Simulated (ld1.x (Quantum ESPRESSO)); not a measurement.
**Pseudopotential generation for Cu: PAW, PBE**

Aim: build the potential from the settings below, then test how well it stands in for the atom: other configurations, scattering, ghost states and the plane-wave cutoff that it needs.

Method: ld1.x (Quantum ESPRESSO) 7.5, PBE, scalar-relativistic.

### 1 Starting point

Typed settings, in words:

```
element                 : copper (Cu, Z = 29)
type                    : PAW
frozen core             : [Ne]
valence charge          : 19
reference configuration : 3s2 3p6 3d10 4s0 4p1
partial waves           : 3s (bound): rcut 1.10, rcutus 1.20 bohr; 4s (bound, empty): rcut 1.10, rcutus 1.20 bohr; 3p (bound): rcut 1.35, rcutus 1.50 bohr; 4p (bound): rcut 1.35, rcutus 1.50 bohr; 3d (bound): rcut 1.10, rcutus 1.50 bohr; 3d channel at 1.85 Ry: rcut 1.10, rcutus 1.50 bohr
local potential         : all-electron potential smoothed inside 1.00 bohr (lloc = -2)
core correction         : Bessel-smoothed model core, default radius (core density twice the valence density)
augmentation charge     : PSQ, inside the norm-conserving radii
```

The outer shells as boxes (Hund's rule for the drawing; the calculation is spin-unpolarised):

```
[Ne] core
3s [↑↓]
3p [↑↓][↑↓][↑↓]
3d [↑↓][↑↓][↑↓][↑↓][↑↓]
4s [  ]
4p [↑ ][  ][  ]
```

### 2 Generation

Cu.in

```
 &input
   title='Cu', zed=29., rel=1, dft='PBE', iswitch=3,
   config='[Ar] 3d10 4s0 4p1',
   nld=3, rlderiv=1.65, eminld=-11.0, emaxld=5.0, deld=0.04
 /
 &inputp
   pseudotype=3, lpaw=.true., tm=.true., lloc=-2, rcloc=1.00,
   nlcc=.true., new_core_ps=.true.,
   which_augfun='PSQ', rmatch_augfun_nc=.true.,
   file_pseudopw='Cu.UPF', file_wfcaegen='ae.wfc', file_wfcncgen='nc.wfc', file_beta='beta', file_chi='chi', file_wfcusgen='us.wfc'
 /
6
3S  1  0   2.00   0.00  1.10  1.20  0.0
4S  2  0   0.00   0.00  1.10  1.20  0.0
3P  2  1   6.00   0.00  1.35  1.50  0.0
4P  3  1   1.00   0.00  1.35  1.50  0.0
3D  3  2  10.00   0.00  1.10  1.50  0.0
3D  3  2   0.00   1.85  1.10  1.50  0.0
 &test
   configts(1)='3s2 3p6 3d10 4s0 4p1'
 /
```

On the command line:

```sh
ld1.x < Cu.in > Cu.out
```

The output, Cu.out (without the banner and most projector matrices):

```text
     Program LD1 v.7.5
     --------------------------- All-electron run ----------------------------

     Cu
     scalar relativistic calculation

     atomic number is 29.00
     dft =PBE   lsd =0 sic =0 latt =0  beta=0.20 tr2=1.0E-14
     Exchange-correlation= PBE
                           (   1   4   3   4   0   0   0)
     mesh =1199 r(mesh) = 100.25372 a.u. xmin = -7.00 dx = 0.01250
     1 Ry =  13.60569312 eV, c = 137.03599908

     n l     nl                  e(Ry)          e(Ha)          e(eV)
     1 0     1S 1( 2.00)      -650.7051      -325.3526     -8853.2942
     2 0     2S 1( 2.00)       -78.2353       -39.1176     -1064.4451
     2 1     2P 1( 6.00)       -67.5422       -33.7711      -918.9589
     3 0     3S 1( 2.00)        -8.5869        -4.2934      -116.8306
     3 1     3P 1( 6.00)        -5.4600        -2.7300       -74.2876
     3 2     3D 1(10.00)        -0.5257        -0.2629        -7.1526
     4 0     4S 1( 0.00)        -0.4461        -0.2231        -6.0698
     4 1     4P 1( 1.00)        -0.1260        -0.0630        -1.7148

     final scf error:  3.6E-15 reached in  34 iterations

     Etot =   -3309.397502 Ry,   -1654.698751 Ha,  -45026.646836 eV

     Ekin =    3358.624779 Ry,    1679.312389 Ha,   45696.418052 eV
     Encl =   -7964.394061 Ry,   -3982.197031 Ha, -108361.101510 eV
     Eh   =    1431.337197 Ry,     715.668598 Ha,   19474.334651 eV
     Exc  =    -134.965416 Ry,     -67.482708 Ha,   -1836.298029 eV

     normalization and overlap integrals

     s(1S/1S) =  1.000000  <r> =   0.0521  <r2> =    0.0037  r(max) =   0.0341
     s(2S/2S) =  1.000000  <r> =   0.2352  <r2> =    0.0653  r(max) =   0.1960
     s(2P/2P) =  1.000000  <r> =   0.2064  <r2> =    0.0523  r(max) =   0.1585
     s(3S/3S) =  1.000000  <r> =   0.7123  <r2> =    0.5870  r(max) =   0.6112
     s(3P/3P) =  1.000000  <r> =   0.7500  <r2> =    0.6660  r(max) =   0.6189
     s(3D/3D) =  1.000000  <r> =   1.0293  <r2> =    1.4925  r(max) =   0.6036
     s(4S/4S) =  1.000000  <r> =   2.8139  <r2> =    9.3218  r(max) =   2.2149
     s(4P/4P) =  1.000000  <r> =   4.5203  <r2> =   24.8609  r(max) =   3.3458

     ------------------------ End of All-electron run ------------------------

     --------------------- Generating PAW atomic setup --------------------

      Generating local potential from pseudized AE potential:
      Matching radius rcloc =   1.0000
      Enforcing V''(0)=0 (lloc=-2)

      Local pseudo, rcloc= 1.008 Estimated cut-off energy=    31.44 Ry

      Computing core charge for nlcc:

       r > 0.33 : true rho core
      Core charge pseudized with two Bessel functions
      Integrated core pseudo-charge :   7.53
      Wfc-us  3S rcutus= 1.200  Estimated cut-off energy=    37.64 Ry
      Wfc-us  4S rcutus= 1.200  Estimated cut-off energy=    76.90 Ry
      Wfc-us  3P rcutus= 1.503  Estimated cut-off energy=    38.31 Ry
      Wfc-us  4P rcutus= 1.503  Estimated cut-off energy=    72.70 Ry
      Wfc-us  3D rcutus= 1.503  Estimated cut-off energy=    51.45 Ry
      Wfc-us  3D rcutus= 1.503  Estimated cut-off energy=    93.43 Ry

     Required augmentation: PSQ   radius:    1.500000

     Q pseudized with Bessel functions
     Expected ecutrho=     336.6394 due to l1=  2   l2=  2

     Estimated PAW energy = -486.311379 Ryd

     The PAW screened D coefficients
     1.41909     1.53523     0.00000     0.00000     0.00000     0.00000
     1.53523     0.35261     0.00000     0.00000     0.00000     0.00000
     0.00000     0.00000    -4.47533     0.02297     0.00000     0.00000
     0.00000     0.00000     0.02297    -0.44484     0.00000     0.00000
     0.00000     0.00000     0.00000     0.00000    -1.43000    -1.12782
     0.00000     0.00000     0.00000     0.00000    -1.12782    -4.59017

     The PAW descreened D coefficients (US)
    -1.13004    -1.23089     0.00000     0.00000     0.00000     0.00000
    -1.23089    -1.01625     0.00000     0.00000     0.00000     0.00000
     0.00000     0.00000     3.86541    -1.00593     0.00000     0.00000
     0.00000     0.00000    -1.00593    -2.06656     0.00000     0.00000
     0.00000     0.00000     0.00000     0.00000     5.02727     1.94861
     0.00000     0.00000     0.00000     0.00000     1.94861    -4.87396

     ------------------- End of pseudopotential generation -------------------

     [... the all-electron block is printed once more ...]


     Computing logarithmic derivative in   1.65115
     Computing logarithmic derivative in   1.65115
     Computing the partial wave expansion
     R is outside the sphere for l=    0 j= 0.00
     R is outside the sphere for l=    0 j= 0.00
     R is outside the sphere for l=    1 j= 0.00
     R is outside the sphere for l=    1 j= 0.00
     R is outside the sphere for l=    2 j= 0.00
     R is outside the sphere for l=    2 j= 0.00

     ---------------------- Testing the pseudopotential ----------------------

     Cu
     scalar relativistic calculation

     atomic number is 29.00   valence charge is 19.00
     dft = SLA  PW   PBX  PBC   lsd =0 sic =0 latt =0  beta=0.20 tr2=1.0E-14
     mesh =1199 r(mesh) = 100.25372 xmin = -7.00 dx = 0.01250

     n l     nl             e AE (Ry)        e PS (Ry)    De AE-PS (Ry)
     1 0     3S   1( 2.00)       -8.58689       -8.58690        0.00001
     2 1     3P   1( 6.00)       -5.46003       -5.46005        0.00001
     3 2     3D   1(10.00)       -0.52571       -0.52572        0.00002
     2 0     4S   1( 0.00)       -0.44612       -0.44613        0.00000
     3 1     4P   1( 1.00)       -0.12603       -0.12604        0.00000

     eps = 1.5E-15  iter =  8

     Etot =   -3309.397502 Ry,   -1654.698751 Ha,  -45026.646836 eV
     Etotps =  -486.311371 Ry,    -243.155685 Ha,   -6616.603270 eV

     Ekin =     437.933847 Ry,     218.966923 Ha,    5958.393528 eV
     Encl =   -1139.620808 Ry,    -569.810404 Ha,  -15505.330997 eV
     Ehrt =     350.341003 Ry,     175.170502 Ha,    4766.632177 eV
     Ecxc =    -134.965412 Ry,     -67.482706 Ha,   -1836.297979 eV
     (Ecc =     -45.152493 Ry,     -22.576246 Ha,    -614.330959 eV)

     ---------------------- End of pseudopotential test ----------------------
```

Run time: 3 s. Hardware: 1 thread, shared host. This counts the later configuration tests of the new file too.

Partial waves on a coarse radial grid (AE all-electron, PS pseudo):

```
r (bohr)    4p AE    4p PS   3d AE   3d PS
   0.075  -0.0703   0.0189  0.0538  0.0011
   0.150  -0.0830   0.0724  0.2356  0.0089
   0.225  -0.0282   0.1519  0.4611  0.0289
   0.300   0.0431   0.2445  0.6622  0.0650
   0.375   0.1018   0.3355  0.8124  0.1187
   0.450   0.1380   0.4106  0.9095  0.1885
   0.525   0.1518   0.4586  0.9605  0.2710
   0.600   0.1472   0.4726  0.9758  0.3605
   0.675   0.1294   0.4512  0.9660  0.4502
   0.750   0.1025   0.3982  0.9397  0.5331
   0.825   0.0702   0.3215  0.9034  0.6030
   0.900   0.0350   0.2312  0.8615  0.6552
   0.975  -0.0015   0.1379  0.8171  0.6871
   1.050  -0.0380   0.0506  0.7722  0.6988
   1.125  -0.0736  -0.0248  0.7280  0.6922
   1.200  -0.1080  -0.0858  0.6852  0.6712
   1.275  -0.1407  -0.1332  0.6443  0.6405
   1.350  -0.1716  -0.1701  0.6055  0.6051
   1.425  -0.2007  -0.2006  0.5689  0.5690
   1.500  -0.2279  -0.2279  0.5345  0.5345
   1.575  -0.2531  -0.2531  0.5022  0.5022
   1.650  -0.2766  -0.2766  0.4720  0.4720
   1.725  -0.2982  -0.2982  0.4436  0.4436
   1.800  -0.3182  -0.3182  0.4171  0.4171
   1.875  -0.3365  -0.3365  0.3923  0.3923
   1.950  -0.3533  -0.3533  0.3691  0.3691
```

(Part 1 of 2 ends here.)
